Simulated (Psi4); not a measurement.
# C4F6 (hexafluoro-1,3-butadiene): SVWN5/def2-SVP

What is the vertical ionisation energy of C4F6 (hexafluoro-1,3-butadiene) at SVWN5/def2-SVP? 

Program for the calculation: Psi4 1.11.

## 1. The molecule

C4F6: 10 atoms, total charge 0, spin state singlet. SMILES: `FC(F)=C(F)C(F)=C(F)F`. The shape is that of a PBE0-D4/def2-TZVP optimisation. This is one conformer, not always the lowest.

Bond lengths: F1–C2 1.305 Å, C2–F3 1.305 Å, C2–C4 1.331 Å, C4–F5 1.337 Å, C4–C6 1.449 Å, C6–F7 1.337 Å, C6–C8 1.331 Å, C8–F9 1.305 Å, C8–F10 1.305 Å. Some angles: F1–C2–F3 112.3°, F1–C2–C4 123.7°, F3–C2–C4 124.0°, C2–C4–F5 118.1°, C2–C4–C6 125.1°, F5–C4–C6 116.8°, C4–C6–F7 116.8°, C4–C6–C8 125.1°, F7–C6–C8 118.1°, C6–C8–F9 124.0°.

## 2. The energy at SVWN5/def2-SVP

calc.py

```python
import psi4

psi4.set_memory(2200000000)
psi4.set_num_threads(1)
psi4.core.set_output_file('psi4.out', False)

molecule = psi4.geometry("""
0 1
F     -2.053810     1.662800     1.377130
C     -0.968210     0.957120     1.216850
F     -0.221410     0.945930     2.287420
C     -0.667650     0.310880     0.093330
F     -1.492030     0.446590    -0.950910
C      0.469880    -0.568880    -0.081660
F      0.861420    -1.269360     0.988150
C      1.122480    -0.755840    -1.225950
F      0.870130    -0.099570    -2.325770
F      2.079220    -1.629640    -1.378580
symmetry c1
""")

psi4.set_options({
    'basis': 'def2-SVP',
    'puream': True,
    'e_convergence': 1e-09,
    'd_convergence': 1e-08,
    'scf_type': 'pk',
    'dft_radial_points': 99,
    'dft_spherical_points': 590,
})

e = psi4.energy("scf", dft_functional={"name": "SVWN5", "x_functionals": {"LDA_X": {}}, "c_functionals": {"LDA_C_VWN": {}}}, molecule=molecule)
print('E =', round(e, 9))
for k, v in sorted(psi4.core.scalar_variables().items()):
    print(f'{k:45s} {v:18.10f}')
```

Run with:

```bash
$ python calc.py
```

psi4.out:

```text
[...]
  Running in c1 symmetry.
[...]
  Nuclear repulsion =  564.449320957718328
[...]
  Multiplicity = 1
[...]
  Nalpha       = 39
  Nbeta        = 39
[...]
    Number of basis functions: 140
[...]
   @RKS iter   1:  -745.49278400722415    3.74475e-01   4.69692e-03 ADIIS/DIIS
[...]
   @RKS iter  13:  -745.70924880361201   -1.02318e-11   3.92120e-09 DIIS
[...]
    Orbital Energies [Eh]
    ---------------------
    Doubly Occupied:
       1A    -24.158594     2A    -24.158514     3A    -24.157094
       4A    -24.157091     5A    -24.129161     6A    -24.129155
       7A     -9.965926     8A     -9.965854     9A     -9.897447
      10A     -9.897335    11A     -1.195896    12A     -1.195019
      13A     -1.136377    14A     -1.133646    15A     -1.127240
      16A     -1.119949    17A     -0.756377    18A     -0.710346
      19A     -0.616483    20A     -0.590551    21A     -0.566922
      22A     -0.559102    23A     -0.538152    24A     -0.530133
      25A     -0.503831    26A     -0.497306    27A     -0.495002
      28A     -0.435105    29A     -0.423002    30A     -0.422531
      31A     -0.416914    32A     -0.412185    33A     -0.411641
      34A     -0.396734    35A     -0.391332    36A     -0.386595
[...]
  @RKS Final Energy:  -745.70924880361201
   => Energetics <=
    Nuclear Repulsion Energy =            564.4493209577183279
    One-Electron Energy =               -2161.5059998594369972
    Two-Electron Energy =                 930.5283332511177150
    DFT Exchange-Correlation Energy =     -79.1809031530110587
    Empirical Dispersion Energy =           0.0000000000000000
    VV10 Nonlocal Energy =                  0.0000000000000000
    Total Energy =                       -745.7092488036120130
[...]
 Multipole Moments:
 ------------------------------------------------------------------------------------
     Multipole            Electronic (a.u.)      Nuclear  (a.u.)        Total (a.u.)
 ------------------------------------------------------------------------------------
 L = 1.  Multiply by 2.5417464519 to convert [e a0] to [Debye]
 Dipole X            :          0.0875543           -0.0304044            0.0571499
 Dipole Y            :          0.1142074           -0.0396456            0.0745618
 Dipole Z            :         -0.0051635            0.0017932           -0.0033703
 Magnitude           :                                                    0.0940050
[...]
```

On the terminal:

```text
E = -745.709248804
CURRENT ENERGY                                   -745.7092488036
CURRENT REFERENCE ENERGY                         -745.7092488036
DD SOLVATION ENERGY                                 0.0000000000
DFT FUNCTIONAL TOTAL ENERGY                      -745.7092488036
DFT TOTAL ENERGY                                 -745.7092488036
DFT VV10 ENERGY                                     0.0000000000
DFT XC ENERGY                                     -79.1809031530
GRID ELECTRONS ALPHA                               39.0000004049
GRID ELECTRONS BETA                                39.0000004049
GRID ELECTRONS TOTAL                               78.0000008099
NUCLEAR REPULSION ENERGY                          564.4493209577
ONE-ELECTRON ENERGY                             -2161.5059998594
PCM POLARIZATION ENERGY                             0.0000000000
PE ENERGY                                           0.0000000000
SCF ITERATION ENERGY                             -745.7092488036
SCF ITERATIONS                                     13.0000000000
SCF TOTAL ENERGY                                 -745.7092488036
TWO-ELECTRON ENERGY                               930.5283332511
XC GRID RADIAL POINTS                              99.0000000000
XC GRID SPHERICAL POINTS                          590.0000000000
XC GRID TOTAL POINTS                           548539.0000000000
```

It took 15 s on 1 thread of Intel Xeon 6975P-C (Granite Rapids), shared host; peak memory 1.1 GiB.

## 3. The doublet cation: energy and gradient at USVWN5/def2-SVP

c4f6.inp

```
memory 2.2 GB

molecule molecule1 {
  1 2
  F     -2.053810     1.662800     1.377130
  C     -0.968210     0.957120     1.216850
  F     -0.221410     0.945930     2.287420
  C     -0.667650     0.310880     0.093330
  F     -1.492030     0.446590    -0.950910
  C      0.469880    -0.568880    -0.081660
  F      0.861420    -1.269360     0.988150
  C      1.122480    -0.755840    -1.225950
  F      0.870130    -0.099570    -2.325770
  F      2.079220    -1.629640    -1.378580
  units angstrom
  symmetry c1
  no_reorient
  no_com
}

set globals {
  basis def2-SVP
  reference uks
  puream true
  e_convergence 1e-09
  d_convergence 1e-08
  scf_type pk
  dft_radial_points 99
  dft_spherical_points 590
  maxiter 100
}

e_tot, wfn = gradient('scf', dft_functional={"name": "SVWN5", "x_functionals": {"LDA_X": {}}, "c_functionals": {"LDA_C_VWN": {}}}, return_wfn=True)
oeprop(wfn, 'LOWDIN_CHARGES', 'WIBERG_LOWDIN_INDICES', 'MAYER_INDICES', title='SCF')
print_variables()
```

Run with:

```bash
$ psi4 c4f6.inp c4f6.out -n 1
```

c4f6.out:

```text
[...]
  Running in c1 symmetry.
[...]
  Nuclear repulsion =  564.449320957718328
[...]
  Multiplicity = 2
[...]
  Nalpha       = 39
  Nbeta        = 38
[...]
    Number of basis functions: 140
[...]
   @UKS iter   1:  -745.26354592584050    6.03713e-01   3.43540e-03 DIIS/ADIIS
[...]
   @UKS iter  14:  -745.37758829512666   -1.93268e-12   2.90752e-09 DIIS
[...]
   @S^2 Observed:                7.506477595E-01
[...]
    Orbital Energies [Eh]
    ---------------------
    Alpha Occupied:
       1A    -24.392432     2A    -24.392349     3A    -24.389303
       4A    -24.389301     5A    -24.367613     6A    -24.367607
       7A    -10.231477     8A    -10.231403     9A    -10.159572
      10A    -10.159458    11A     -1.426427    12A     -1.425288
      13A     -1.367681    14A     -1.365830    15A     -1.359586
      16A     -1.352731    17A     -1.012611    18A     -0.967929
      19A     -0.849852    20A     -0.816277    21A     -0.799998
      22A     -0.787068    23A     -0.770830    24A     -0.757487
      25A     -0.740159    26A     -0.731117    27A     -0.725929
      28A     -0.669279    29A     -0.650034    30A     -0.646883
      31A     -0.644678    32A     -0.637541    33A     -0.637373
      34A     -0.620453    35A     -0.613094    36A     -0.612245
[...]
  @UKS Final Energy:  -745.37758829512666
   => Energetics <=
    Nuclear Repulsion Energy =            564.4493209577183279
    One-Electron Energy =               -2143.3758573576087656
    Two-Electron Energy =                 912.2531730156370031
    DFT Exchange-Correlation Energy =     -78.7042249108732221
    Empirical Dispersion Energy =           0.0000000000000000
    VV10 Nonlocal Energy =                  0.0000000000000000
    Total Energy =                       -745.3775882951266567
[...]
 Multipole Moments:
 ------------------------------------------------------------------------------------
     Multipole            Electronic (a.u.)      Nuclear  (a.u.)        Total (a.u.)
 ------------------------------------------------------------------------------------
 L = 1.  Multiply by 2.5417464519 to convert [e a0] to [Debye]
 Dipole X            :         -0.1696377            0.2469494            0.0773117
 Dipole Y            :         -0.2211805            0.3220660            0.1008855
 Dipole Z            :          0.0098456           -0.0143997           -0.0045542
 Magnitude           :                                                    0.1271839
[...]
  -Total Gradient:
     Atom            X                  Y                   Z
    ------   -----------------  -----------------  -----------------
       1       -0.030280963190     0.021098715813     0.012516807978
       2        0.029249894570    -0.049625645776    -0.094407822041
       3        0.014204420666     0.004300428509     0.031427261383
       4       -0.005844598532     0.037683411584     0.083499153655
       5       -0.021061353663    -0.002532937038    -0.024069995377
       6        0.034219949588    -0.000661038266    -0.085182967222
       7        0.004105286655    -0.019596190241     0.025070975125
       8       -0.051361834743     0.020767320459     0.095727621290
       9       -0.000930957937     0.013017416291    -0.032217458649
      10        0.027692767546    -0.024461105314    -0.012363126063
[...]
```

Wall time 32 s (1 thread of Intel Xeon 6975P-C (Granite Rapids), shared host); peak memory 1.1 GiB.

## 4. Results

Level: SVWN5/def2-SVP.

| quantity | value |
| --- | --- |
| singlet C4F6: total energy | -745.70925 Eh |
| singlet C4F6: dipole moment | 0.24 D |
| singlet C4F6: HOMO energy | -5.83 eV |
| singlet C4F6: LUMO energy | -1.90 eV |
| singlet C4F6: HOMO–LUMO gap | 3.92 eV |
| doublet cation: total energy | -745.37759 Eh |
| doublet cation: HOMO energy (highest over α and β) | -12.65 eV |
| doublet cation: LUMO energy (lowest over α and β) | -12.22 eV |
| doublet cation: ⟨S²⟩ | 0.751 |
| doublet cation: largest force on an atom | 5.687 eV/Å |
| vertical ionisation energy (to the doublet cation) | 9.025 eV |

What this shows: The vertical ionisation energy comes to 9.02 eV (871 kJ/mol). The negative HOMO energy of the first species, 5.83 eV, lies 3.20 eV below that difference.
